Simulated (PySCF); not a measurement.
# C6H9NSi: a tour of settings, part 2 of 3

PySCF 2.14.0. Atoms count from 0.

### Step 4. NMR shieldings: OPBE/pcSseg-1

The job: settings as JSON, then the geometry in Å.

```
{"job": {"kind": "nmr", "xc": "OPBE", "basis": "pcSseg-1", "pop": false, "scf": {"aux": "def2-universal-jkfit"}}, "charge": 0, "multiplicity": 1}
Si    -2.438157     0.759985    -0.376230
C     -1.193576    -0.588544    -0.916372
C      0.092804    -0.429237    -0.187196
C      1.097775     0.415088    -0.649741
C      2.262643     0.555629     0.084065
C      2.383525    -0.153122     1.269819
N      1.438729    -0.957883     1.725651
C      0.333006    -1.087201     1.017279
H     -3.682831     0.549679    -1.116917
H     -1.874332     2.072532    -0.695150
H     -2.669816     0.649178     1.063191
H     -1.617715    -1.572457    -0.714154
H     -1.025164    -0.516091    -1.991607
H      0.965874     0.951018    -1.580242
H      3.058132     1.201135    -0.256453
H      3.271668    -0.078551     1.883372
H     -0.409562    -1.759128     1.430777
```

With the program's defaults for keys left out, this is: GIAO OPBE/pcSseg-1 NMR shielding, non-relativistic, gas phase.

Output:

```text
final grid: 138520 points
cycle   1  E = -578.0147545497  dE =  9.160e-01  |g| = 4.500e-01  |ddm| = 3.996e+00
cycle   2  E = -577.9715236911  dE =  4.323e-02  |g| = 6.106e-01  |ddm| = 1.451e+00
cycle   3  E = -578.0725917083  dE = -1.011e-01  |g| = 1.018e-01  |ddm| = 8.833e-01
cycle   4  E = -578.0743861964  dE = -1.794e-03  |g| = 5.372e-02  |ddm| = 1.147e-01
cycle   5  E = -578.0750324788  dE = -6.463e-04  |g| = 1.451e-02  |ddm| = 6.627e-02
cycle   6  E = -578.0750769956  dE = -4.452e-05  |g| = 7.951e-03  |ddm| = 2.438e-02
cycle   7  E = -578.0750951448  dE = -1.815e-05  |g| = 9.882e-04  |ddm| = 8.546e-03
cycle   8  E = -578.0750952847  dE = -1.399e-07  |g| = 6.640e-04  |ddm| = 1.559e-03
cycle   9  E = -578.0750953963  dE = -1.116e-07  |g| = 2.317e-04  |ddm| = 9.017e-04
cycle  10  E = -578.0750954103  dE = -1.403e-08  |g| = 6.260e-05  |ddm| = 3.014e-04
cycle  11  E = -578.0750954113  dE = -9.425e-10  |g| = 2.014e-05  |ddm| = 8.773e-05
converged SCF energy = -578.0750954113

GIAO shielding tensors (ppm)
atom      isotropic    diamagn.    paramagn.     s11        s22        s33       span
  0 Si     418.682     880.662    -461.980    380.132    407.799    468.114     87.982
  1 C      168.504     250.205     -81.701    150.826    161.962    192.725     41.898
  2 C       55.549     265.408    -209.859    -35.977     25.796    176.829    212.806
  3 C       55.791     249.940    -194.148    -43.835     41.593    169.616    213.451
  4 C       66.784     256.381    -189.597    -37.155     61.076    176.433    213.588
  5 C       43.892     250.846    -206.954    -53.363     37.753    147.286    200.649
  6 N      -72.255     330.117    -402.372   -368.792   -145.521    297.549    666.340
  7 C       41.220     248.649    -207.429    -53.886     43.001    134.546    188.431
  8 H       27.438      28.445      -1.007     24.524     24.587     33.201      8.677
  9 H       27.868      29.430      -1.562     24.142     27.183     32.279      8.138
 10 H       27.873      29.216      -1.343     24.280     26.985     32.353      8.073
 11 H       29.211      30.913      -1.702     24.995     27.739     34.898      9.904
 12 H       29.357      31.006      -1.649     25.096     28.172     34.802      9.706
 13 H       24.081      34.003      -9.923     20.898     22.271     29.073      8.175
 14 H       24.399      31.453      -7.054     21.918     23.589     27.691      5.774
 15 H       22.924      28.908      -5.984     19.218     23.012     26.541      7.323
 16 H       22.885      32.304      -9.418     18.940     21.162     28.553      9.613
```

Wall time 49 s (1 thread of Arm Neoverse N1, shared host); peak memory 0.72 GiB.

Key values: δ C7 146.3, C5 143.6, C2 132.0, C3 131.7, H16 8.79, H15 8.75 ppm.

### Step 5. Indirect couplings: mPW1PW91/pcSseg-0 in acetone

The job, as its differences from that of step 4:

```diff
@@ -1,2 +1,2 @@
-{"job": {"kind": "nmr", "xc": "OPBE", "basis": "pcSseg-1", "pop": false, "scf": {"aux": "def2-universal-jkfit"}}, "charge": 0, "multiplicity": 1}
+{"job": {"kind": "j", "xc": "mPW1PW91", "basis": "pcSseg-0", "solvent": "acetone", "scf": {"guess": "sap", "conv": 1e-06}}, "charge": 0, "multiplicity": 1}
 Si    -2.438157     0.759985    -0.376230
```

Method: mPW1PW91/pcSseg-0 indirect spin-spin coupling, non-relativistic, IEF-PCM acetone.

Output:

```text
final grid: 138520 points
cycle   1  E = -544.2857645085  dE =  2.637e+01  |g| = 7.403e+00  |ddm| = 5.481e+01
cycle   2  E = -445.9821589735  dE =  9.830e+01  |g| = 1.104e+01  |ddm| = 5.655e+01
cycle   3  E = -567.1876280703  dE = -1.212e+02  |g| = 5.506e+00  |ddm| = 1.996e+01
cycle   4  E = -573.4559988992  dE = -6.268e+00  |g| = 3.262e+00  |ddm| = 1.603e+01
cycle   5  E = -576.6235043808  dE = -3.168e+00  |g| = 1.529e+00  |ddm| = 5.672e+00
cycle   6  E = -577.1707637284  dE = -5.473e-01  |g| = 5.490e-01  |ddm| = 2.203e+00
cycle   7  E = -577.2216889956  dE = -5.093e-02  |g| = 2.859e-01  |ddm| = 8.425e-01
cycle   8  E = -577.2379459968  dE = -1.626e-02  |g| = 1.415e-01  |ddm| = 3.245e-01
cycle   9  E = -577.2413266780  dE = -3.381e-03  |g| = 8.383e-02  |ddm| = 1.180e-01
cycle  10  E = -577.2430587638  dE = -1.732e-03  |g| = 3.739e-02  |ddm| = 1.437e-01
cycle  11  E = -577.2433844933  dE = -3.257e-04  |g| = 1.029e-02  |ddm| = 5.027e-02
cycle  12  E = -577.2434094010  dE = -2.491e-05  |g| = 2.789e-03  |ddm| = 1.275e-02
cycle  13  E = -577.2434115178  dE = -2.117e-06  |g| = 3.703e-04  |ddm| = 3.621e-03
cycle  14  E = -577.2434115490  dE = -3.121e-08  |g| = 1.772e-04  |ddm| = 5.340e-04
converged SCF energy = -577.2434115490

Indirect spin-spin couplings (Hz)
  i      j    bonds     total        FC       PSO       DSO        SD
  0 Si   1 C    1    -76.941   -76.690     1.381    -0.090    -1.543
  0 Si   2 C    2     15.968    15.500     0.157    -0.032     0.343
  0 Si   3 C    3     -8.108    -7.891    -0.015    -0.003    -0.198
  0 Si   4 C    4      5.426     5.307    -0.019     0.023     0.114
  0 Si   5 C    5     -6.938    -6.724    -0.020     0.026    -0.220
  0 Si   6 N    4     -2.186    -2.096    -0.009    -0.010    -0.071
  0 Si   7 C    3     -8.459    -8.215    -0.030    -0.004    -0.209
  0 Si   8 H    1   -257.237  -257.664     0.320    -0.233     0.341
  0 Si   9 H    1   -264.581  -264.928     0.264    -0.257     0.340
  0 Si  10 H    1   -267.944  -268.306     0.284    -0.256     0.335
  0 Si  11 H    2     13.684    13.688     0.016     0.090    -0.111
  0 Si  12 H    2     13.805    13.800     0.021     0.092    -0.109
  0 Si  13 H    4      1.952     1.967    -0.020    -0.021     0.027
  0 Si  14 H    5     -0.992    -1.060    -0.074     0.126     0.016
  0 Si  15 H    6      2.050     1.973    -0.082     0.150     0.008
  0 Si  16 H    4      1.945     1.956    -0.030    -0.008     0.027
  1 C    2 C    1     90.444    91.518    -1.362     0.289         -
  1 C    3 C    2      0.959     1.263    -0.322     0.018         -
  1 C    4 C    3      5.626     5.601     0.084    -0.059         -
  1 C    5 C    4     -2.334    -2.228    -0.048    -0.059         -
  1 C    6 N    3     -1.192    -1.189    -0.013     0.026    -0.015
  1 C    7 C    2      2.180     2.405    -0.252     0.027         -
  1 C    8 H    2      1.434     1.532     0.025    -0.123         -
  1 C    9 H    2      0.107     0.210     0.023    -0.126         -
  1 C   10 H    2      0.321     0.428     0.026    -0.133         -
  1 C   11 H    1    138.048   135.343     1.672     1.032         -
  1 C   12 H    1    139.259   136.559     1.669     1.031         -
  1 C   13 H    3      5.093     5.051    -0.088     0.130         -
  1 C   15 H    5      0.853     1.027     0.135    -0.309         -
  1 C   16 H    3      3.527     3.456    -0.063     0.135         -
  2 C    3 C    1    128.736   135.407    -6.971     0.300         -
  2 C    4 C    2    -10.782   -11.021     0.222     0.017         -
  2 C    5 C    3     25.846    25.092     0.734     0.020         -
  2 C    6 N    2      6.491     6.236    -0.223     0.003     0.475
  2 C    7 C    1    128.762   135.491    -7.047     0.318         -
  2 C    8 H    3      6.529     6.807     0.022    -0.301         -
  2 C    9 H    3      1.453     1.360    -0.028     0.121         -
  2 C   10 H    3      1.488     1.378    -0.019     0.129         -
  2 C   11 H    2    -10.250   -10.035    -0.295     0.080         -
  2 C   12 H    2    -10.317   -10.142    -0.254     0.079         -
  2 C   13 H    2     -5.644    -4.336    -1.161    -0.147         -
  2 C   14 H    3      7.718     8.069     0.079    -0.429         -
  2 C   15 H    4     -3.709    -3.509     0.206    -0.406         -
  2 C   16 H    2      2.072     3.226    -1.011    -0.143         -
  3 C    4 C    1    128.844   135.751    -7.161     0.254         -
  3 C    5 C    2    -11.407   -11.599     0.187     0.006         -
  3 C    6 N    3     -7.858    -6.340    -0.263     0.003    -1.259
  3 C    7 C    2     -8.505    -8.810     0.285     0.021         -
  3 C    8 H    4      0.342     0.541     0.032    -0.231         -
  3 C   10 H    4     -0.396    -0.351     0.046    -0.092         -
  3 C   11 H    3      7.838     8.119     0.071    -0.352         -
  3 C   12 H    3      6.125     6.288    -0.340     0.177         -
  3 C   13 H    1    179.076   177.751     0.264     1.061         -
  3 C   14 H    2     -5.813    -4.393    -1.125    -0.296         -
  3 C   15 H    3      7.427     7.842     0.071    -0.487         -
  3 C   16 H    3      6.139     6.482     0.130    -0.473         -
  4 C    5 C    1    126.126   133.014    -7.148     0.260         -
  4 C    6 N    2      6.375     6.085    -0.214     0.012     0.493
  4 C    7 C    3     23.919    23.240     0.669     0.010         -
  4 C    8 H    5     -0.621    -0.451     0.055    -0.224         -
  4 C    9 H    5      0.240     0.208     0.031     0.002         -
  4 C   12 H    4     -1.033    -0.913     0.073    -0.192         -
  4 C   13 H    2     -5.594    -4.221    -1.096    -0.278         -
  4 C   14 H    1    183.456   182.123     0.365     0.968         -
  4 C   15 H    2      2.712     3.947    -0.916    -0.318         -
  4 C   16 H    4     -3.518    -3.304     0.235    -0.448         -
  5 C    6 N    1    -16.820   -22.283     6.160    -0.106    -0.589
  5 C    7 C    2    -15.313   -14.976    -0.311    -0.027         -
  5 C    8 H    6      0.531     0.709     0.041    -0.219         -
  5 C    9 H    6     -0.298    -0.229     0.006    -0.075         -
  5 C   10 H    6     -0.292    -0.225     0.004    -0.071         -
  5 C   11 H    5      0.933     1.139     0.042    -0.248         -
  5 C   12 H    5      1.263     1.460     0.044    -0.241         -
  5 C   13 H    3      7.766     8.141     0.088    -0.464         -
  5 C   14 H    2     -4.061    -2.662    -1.120    -0.280         -
  5 C   15 H    1    196.802   195.529     0.214     1.059         -
  5 C   16 H    3     12.435    13.059    -0.042    -0.582         -
  6 N    7 C    1    -17.253   -22.787     6.211    -0.111    -0.566
  6 N    8 H    5      0.293     0.198     0.002     0.092     0.001
  6 N   11 H    4      0.541     0.408     0.054     0.080    -0.001
  6 N   12 H    4      0.475     0.351     0.000     0.125    -0.002
  6 N   13 H    4      0.919     0.786    -0.098     0.181     0.049
  6 N   14 H    3     -2.132    -2.414     0.055     0.213     0.014
  6 N   15 H    2     -9.201   -10.495     1.188     0.108    -0.003
  6 N   16 H    2     -9.106   -10.384     1.194     0.091    -0.006
  7 C    8 H    4      0.376     0.556     0.034    -0.214         -
  7 C    9 H    4     -0.448    -0.396     0.046    -0.098         -
  7 C   11 H    3      6.352     6.468    -0.346     0.230         -
  7 C   12 H    3      7.984     8.220     0.081    -0.317         -
  7 C   13 H    3      6.537     6.849     0.141    -0.453         -
  7 C   14 H    4     -3.042    -2.833     0.227    -0.436         -
  7 C   15 H    3     12.775    13.398    -0.037    -0.586         -
  7 C   16 H    1    192.792   191.453     0.164     1.175         -
  8 H    9 H    2     -4.873    -3.061     0.143    -1.956         -
  8 H   10 H    2     -4.618    -2.772     0.148    -1.993         -
  8 H   11 H    3      0.902     1.079    -0.006    -0.172         -
  8 H   12 H    3      0.783     0.970     0.002    -0.190         -
  8 H   13 H    5     -0.722    -0.186     0.090    -0.625         -
  8 H   14 H    6     -0.454     0.117     0.249    -0.821         -
  8 H   15 H    7     -0.794    -0.204     0.272    -0.863         -
  8 H   16 H    5     -0.687    -0.197     0.100    -0.590         -
  9 H   10 H    2     -4.627    -2.868     0.101    -1.861         -
  9 H   11 H    3      4.901     6.591     0.518    -2.208         -
  9 H   12 H    3      1.447     1.649     0.010    -0.212         -
  9 H   13 H    5      0.863     0.095    -0.396     1.163         -
  9 H   15 H    7     -0.273     0.057     0.245    -0.575         -
  9 H   16 H    5     -0.527     0.078     0.238    -0.844         -
 10 H   11 H    3      1.258     1.494     0.019    -0.254         -
 10 H   12 H    3      4.891     6.587     0.521    -2.217         -
 10 H   13 H    5     -0.515     0.075     0.205    -0.796         -
 10 H   14 H    6     -0.471    -0.059     0.256    -0.668         -
 10 H   15 H    7     -0.253     0.059     0.231    -0.543         -
 10 H   16 H    5      0.759     0.092    -0.322     0.989         -
 11 H   12 H    2    -13.894   -13.160     0.956    -1.690         -
 11 H   13 H    4     -1.252    -0.470     0.589    -1.371         -
 11 H   14 H    5     -0.357     0.370     0.538    -1.265         -
 11 H   15 H    6     -1.016    -0.350     0.457    -1.122         -
 11 H   16 H    4      0.475    -0.573    -0.749     1.797         -
 12 H   13 H    4      0.206    -0.715    -0.724     1.645         -
 12 H   15 H    6     -1.094    -0.435     0.471    -1.130         -
 12 H   16 H    4     -1.284    -0.569     0.580    -1.295         -
 13 H   14 H    3      5.879     6.236    -0.069    -0.288         -
 13 H   15 H    4     -0.484     0.606     0.723    -1.812         -
 14 H   15 H    3      3.750     4.124     0.036    -0.410         -
 14 H   16 H    5     -0.215     0.915     0.752    -1.882         -
 15 H   16 H    4     -2.290    -1.006     0.686    -1.970         -
```

Run time: 35 s. Hardware: 1 thread of Arm Neoverse N1, shared host; peak memory 0.74 GiB.

The basis is not made for couplings: without tight functions at the nuclei these values are rough.

In short: J(Si0,H8) -263.3 Hz, J(C5,H15) 196.8 Hz, J(C7,H16) 192.8 Hz (means over like pairs).

[end of part 2 of 3]
